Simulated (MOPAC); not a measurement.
**C8H12N4 (aibn): AM1**

What is the adiabatic ionisation energy of C8H12N4 (aibn) at AM1? 

The calculation is run with MOPAC 23.2.5.

14 further runs of the same task are left out: 1 that didn't finish, 13 set aside as unsound or not needed.

### Step 1. The molecule

C8H12N4: 24 atoms, total charge 0, spin state singlet. As SMILES, `CC(C)(C#N)/N=N/C(C)(C)C#N`. All atoms were displaced at random from a relaxed shape. The run starts from this shape.

Some bond lengths: C1–C2 1.534 Å, C2–C3 1.540 Å, C2–C4 1.428 Å, C4–N5 1.153 Å, C2–N6 1.453 Å, N6–N7 1.238 Å, N7–C8 1.447 Å, C8–C9 1.519 Å, C8–C10 1.541 Å, C8–C11 1.477 Å, C11–N12 1.125 Å, C1–H13 1.076 Å, C1–H14 1.115 Å, C1–H15 1.088 Å, C3–H16 1.081 Å, C3–H17 1.066 Å. Some angles: C1–C2–C3 112.3°, C1–C2–C4 110.4°, C1–C2–N6 112.9°, C3–C2–C4 108.8°, C3–C2–N6 105.2°, C4–C2–N6 106.9°, C2–C4–N5 176.9°, C2–N6–N7 117.6°, N6–N7–C8 116.6°, N7–C8–C9 115.4°.

### Step 2. A geometry optimisation at AM1

File calc.mop:

```
AM1 PRECISE GNORM=0.05 GRADIENTS CYCLES=300 DISP AUX(PRECISION=6) T=10M THREADS=1


C     -1.647184    -1.441568    -1.211470
C     -1.577850    -0.895058     0.220637
C     -1.600679    -2.015598     1.276577
C     -2.668276    -0.006628     0.469037
N     -3.554684     0.717226     0.608241
N     -0.357789    -0.150360     0.481970
N      0.355322     0.139335    -0.487791
C      1.553717     0.899587    -0.206970
C      1.669500     1.433631     1.210837
C      1.592450     2.027983    -1.256012
C      2.690639    -0.009980    -0.456609
N      3.544407    -0.723806    -0.622068
H     -0.795616    -2.061861    -1.427764
H     -1.668843    -0.586006    -1.926436
H     -2.571811    -2.000672    -1.342011
H     -2.537850    -2.550326     1.204953
H     -1.472348    -1.620366     2.258165
H     -0.801228    -2.731297     1.057914
H      0.811674     2.046124     1.428861
H      1.668121     0.601019     1.920236
H      2.591047     2.037623     1.342189
H      1.470280     1.615828    -2.261955
H      0.799016     2.747971    -1.057608
H      2.528804     2.549529    -1.195147
```

The run is started by

```
$ mopac calc.mop
```

calc.out:

```text
MOPAC v23.2.5
AM1 CALCULATION RESULTS
[...]
 *  GNORM      - EXIT WHEN GRADIENT NORM DROPS BELOW 0.050
[...]
           Empirical Formula: C8 H12 N4  =    24 atoms
      MOLECULAR POINT GROUP   :   Ci
[...]
 CYCLE:     1 TIME:   0.016 TIME LEFT: 10.00M  GRAD.:   246.327 HEAT:  109.3393
[...]
 CYCLE:   139 TIME:   0.008 TIME LEFT:  9.97M  GRAD.:     0.040 HEAT:  90.02097
[...]
     SCF FIELD WAS ACHIEVED
[...]
                              SUM =         90.02097 KCAL/MOL = FINAL HEAT OF FORMATION
          TOTAL ENERGY            =      -2015.00756 EV
          ELECTRONIC ENERGY       =     -10523.13455 EV
          CORE-CORE REPULSION     =       8508.12699 EV
          COSMO AREA              =        222.88 SQUARE ANGSTROMS
          COSMO VOLUME            =        228.24 CUBIC ANGSTROMS
          GRADIENT NORM           =          0.03981          =       0.00813 PER ATOM
          IONIZATION POTENTIAL    =         10.305987 EV
          HOMO LUMO ENERGIES (EV) =        -10.306  0.247
          NO. OF FILLED LEVELS    =         32
          MOLECULAR WEIGHT        =        164.2096         POINT GROUP:  C2h
[...]
              NET ATOMIC CHARGES AND DIPOLE CONTRIBUTIONS
  ATOM NO.   TYPE          CHARGE      No. of ELECS.   s-Pop       p-Pop
    1          C          -0.203448        4.2034     1.23167     2.97178
    2          C           0.095163        3.9048     1.20123     2.70360
    3          C          -0.203517        4.2035     1.23168     2.97183
    4          C          -0.158475        4.1585     1.29848     2.86000
    5          N          -0.027068        5.0271     1.82264     3.20443
    6          N          -0.081261        5.0813     1.75080     3.33047
    7          N          -0.081227        5.0812     1.75081     3.33042
    8          C           0.095147        3.9049     1.20124     2.70362
    9          C          -0.203421        4.2034     1.23167     2.97175
   10          C          -0.203533        4.2035     1.23168     2.97185
   11          C          -0.158466        4.1585     1.29848     2.85998
   12          N          -0.027078        5.0271     1.82264     3.20444
[...]
 DIPOLE           X         Y         Z       TOTAL
 POINT-CHG.    -0.000     0.000    -0.002     0.002
 HYBRID        -0.000     0.000    -0.001     0.001
 SUM           -0.000     0.000    -0.003     0.003
[...]
 * JOB ENDED NORMALLY *
[...]
```

It took 2.1 s on 1 thread of Arm Neoverse N1, shared host.

Step by step:

```csv
step,energy from the first frame kept (eV),largest force (eV/Å)
0,0.0000,5.5969
6,-0.5600,1.7019
12,-0.6546,0.7593
18,-0.7231,0.3074
24,-0.7443,0.1905
30,-0.7503,0.0299
36,-0.7507,0.0152
42,-0.7511,0.0176
48,-0.7517,0.0641
54,-0.7566,0.1377
60,-0.7715,0.3339
66,-0.7999,0.3435
72,-0.8159,0.2624
78,-0.8213,0.0715
84,-0.8305,0.2810
90,-0.8338,0.1555
96,-0.8343,0.0346
102,-0.8367,0.0854
108,-0.8371,0.0382
114,-0.8375,0.0143
120,-0.8377,0.0196
126,-0.8377,0.0155
132,-0.8377,0.0033
138,-0.8377,0.0007
```

After the run. Some bond lengths: C1–C2 1.540 Å, C2–C3 1.540 Å, C2–C4 1.471 Å, C4–N5 1.161 Å, C2–N6 1.495 Å, N6–N7 1.217 Å, N7–C8 1.495 Å, C8–C9 1.540 Å, C8–C10 1.540 Å, C8–C11 1.471 Å, C11–N12 1.161 Å, C1–H13 1.116 Å, C1–H14 1.116 Å, C1–H15 1.116 Å, C3–H16 1.116 Å, C3–H17 1.116 Å. Some angles: C1–C2–C3 108.6°, C1–C2–C4 107.8°, C1–C2–N6 108.7°, C3–C2–C4 107.8°, C3–C2–N6 108.7°, C4–C2–N6 115.1°, C2–C4–N5 179.7°, C2–N6–N7 120.0°, N6–N7–C8 120.0°, N7–C8–C9 108.7°.

### Step 3. The doublet cation: a structure relaxation at AM1

File calc.mop:

```
CYCLES=300 DOUBLET GNORM=0.05 DISP UHF CHARGE=1 AM1 AUX(PRECISION=9) THREADS=1
C8H12N4 optimise

C     -1.941207 +1    -1.764504 +1    -1.256700 +1
C     -1.540925 +1    -1.067999 +1     0.057728 +1
C     -1.618925 +1    -2.095558 +1     1.202774 +1
C     -2.533029 +1    -0.016876 +1     0.329156 +1
N     -3.321242 +1     0.808699 +1     0.543440 +1
N     -0.128430 +1    -0.592059 +1    -0.063333 +1
N      0.128820 +1     0.590667 +1     0.065721 +1
C      1.541434 +1     1.066404 +1    -0.054835 +1
C      1.940615 +1     1.764100 +1     1.259313 +1
C      1.620617 +1     2.092894 +1    -1.200735 +1
C      2.533707 +1     0.014965 +1    -0.324437 +1
N      3.322214 +1    -0.810684 +1    -0.537359 +1
H     -1.240236 +1    -2.605183 +1    -1.475640 +1
H     -1.927436 +1    -1.045618 +1    -2.109598 +1
H     -2.973841 +1    -2.173561 +1    -1.145496 +1
H     -2.659765 +1    -2.495461 +1     1.255285 +1
H     -1.363585 +1    -1.623516 +1     2.180733 +1
H     -0.915550 +1    -2.940605 +1     1.009895 +1
H      1.240962 +1     2.606601 +1     1.475463 +1
H      1.923501 +1     1.046631 +1     2.113345 +1
H      2.974349 +1     2.170766 +1     1.149566 +1
H      1.366159 +1     1.619989 +1    -2.178504 +1
H      0.917175 +1     2.938207 +1    -1.009303 +1
H      2.661558 +1     2.492634 +1    -1.252611 +1
```

The run is started by

```
$ mopac calc.mop
```

calc.out:

```text
MOPAC v23.2.5
AM1 CALCULATION RESULTS
[...]
 *  GNORM      - EXIT WHEN GRADIENT NORM DROPS BELOW 0.050
[...]
           Empirical Formula: C8 H12 N4  =    24 atoms
      MOLECULAR POINT GROUP   :   C2h
[...]
 CYCLE:     1 TIME:   0.043 TIME LEFT:  2.00D  GRAD.:   222.490 HEAT:  307.7953
[...]
 CYCLE:    65 TIME:   0.012 TIME LEFT:  2.00D  GRAD.:     0.048 HEAT:  290.6722
[...]
     SCF FIELD WAS ACHIEVED
[...]
                              SUM =        290.67217 KCAL/MOL = FINAL HEAT OF FORMATION
          TOTAL ENERGY            =      -2006.30650 EV
          ELECTRONIC ENERGY       =     -10430.67828 EV
          CORE-CORE REPULSION     =       8424.37178 EV
          COSMO AREA              =        226.39 SQUARE ANGSTROMS
          COSMO VOLUME            =        230.09 CUBIC ANGSTROMS
          GRADIENT NORM           =          0.04761          =       0.00972 PER ATOM
          IONIZATION POTENTIAL    =         15.913123 EV
          ALPHA SOMO LUMO (EV)    =        -15.913 -5.801
          BETA  SOMO LUMO (EV)    =        -16.721 -6.787
          NO. OF ALPHA ELECTRONS  =         32
          NO. OF BETA  ELECTRONS  =         31
          MOLECULAR WEIGHT        =        164.2096         POINT GROUP:  C2h
[...]
              NET ATOMIC CHARGES AND DIPOLE CONTRIBUTIONS
  ATOM NO.   TYPE          CHARGE      No. of ELECS.   s-Pop       p-Pop
    1          C          -0.233616        4.2336     1.23807     2.99555
    2          C           0.205634        3.7944     1.21398     2.58039
    3          C          -0.233522        4.2335     1.23805     2.99547
    4          C          -0.234479        4.2345     1.28598     2.94850
    5          N           0.117174        4.8828     1.82629     3.05654
    6          N           0.076468        4.9235     1.65063     3.27290
    7          N           0.076919        4.9231     1.65130     3.27178
    8          C           0.205552        3.7944     1.21410     2.58035
    9          C          -0.233609        4.2336     1.23805     2.99556
   10          C          -0.233593        4.2336     1.23802     2.99557
   11          C          -0.234486        4.2345     1.28601     2.94848
   12          N           0.117041        4.8830     1.82628     3.05668
[...]
 DIPOLE           X         Y         Z       TOTAL
 POINT-CHG.     0.004     0.005    -0.004     0.008
 HYBRID         0.003     0.003    -0.001     0.004
 SUM            0.008     0.008    -0.005     0.012
[...]
                    (S**2)  =    0.752499
[...]
 * JOB ENDED NORMALLY *
[...]
```

Run time: 0.93 s. Hardware: 1 thread of Arm Neoverse N1, shared host.

Step by step:

```
step  energy from the first frame kept (eV)  largest force (eV/Å)
   0                                 0.0000                6.3789
   3                                -0.6063                1.3909
   6                                -0.6795                0.5189
   9                                -0.7176                0.5934
  12                                -0.7250                0.2020
  15                                -0.7319                0.2850
  18                                -0.7356                0.1992
  21                                -0.7383                0.1024
  24                                -0.7404                0.0890
  27                                -0.7416                0.0468
  30                                -0.7424                0.0348
  33                                -0.7424                0.0074
  36                                -0.7425                0.0055
  39                                -0.7425                0.0059
  42                                -0.7425                0.0032
  45                                -0.7425                0.0026
  48                                -0.7424                0.0700
  51                                -0.7425                0.0062
  54                                -0.7425                0.0017
  57                                -0.7425                0.0029
  60                                -0.7425                0.0036
  63                                -0.7425                0.0012
  64                                -0.7425                0.0009
```

After the run. Some bond lengths: C1–C2 1.535 Å, C2–C3 1.535 Å, C2–C4 1.463 Å, C4–N5 1.162 Å, C2–N6 1.514 Å, N6–N7 1.160 Å, N7–C8 1.515 Å, C8–C9 1.535 Å, C8–C10 1.535 Å, C8–C11 1.463 Å, C11–N12 1.162 Å, C1–H13 1.118 Å, C1–H14 1.117 Å, C1–H15 1.121 Å, C3–H16 1.121 Å, C3–H17 1.117 Å. Some angles: C1–C2–C3 110.4°, C1–C2–C4 110.2°, C1–C2–N6 108.2°, C3–C2–C4 110.2°, C3–C2–N6 108.2°, C4–C2–N6 109.6°, C2–C4–N5 177.9°, C2–N6–N7 138.1°, N6–N7–C8 138.0°, N7–C8–C9 108.2°.

### Step 4. Outcome

At AM1:

| quantity | value |
| --- | --- |
| run 1, AM1: total energy at the end | -74.05016 Eh |
| run 1, AM1: dipole moment | 0.00 D |
| run 1, AM1: HOMO energy | -10.31 eV |
| run 1, AM1: LUMO energy | 0.25 eV |
| run 1, AM1: HOMO–LUMO gap | 10.55 eV |
| run 1, AM1: heat of formation | 90.0 kcal/mol |
| doublet cation: total energy at the end | -73.73040 Eh |
| doublet cation: HOMO energy (over α and β) | -15.91 eV |
| doublet cation: LUMO energy (over α and β) | -6.79 eV |
| doublet cation: heat of formation | 290.7 kcal/mol |
| doublet cation: ⟨S²⟩ | 0.752 |
| adiabatic ionisation energy (to the doublet cation, no zero-point term) | 8.701 eV |

The adiabatic ionisation energy (to the doublet cation, no zero-point term) is 8.70 eV (840 kJ/mol). The optimisation (run 1, AM1) took 138 steps and changed the energy by -0.838 eV. The optimisation (doublet cation) took 64 steps and changed the energy by -0.743 eV.
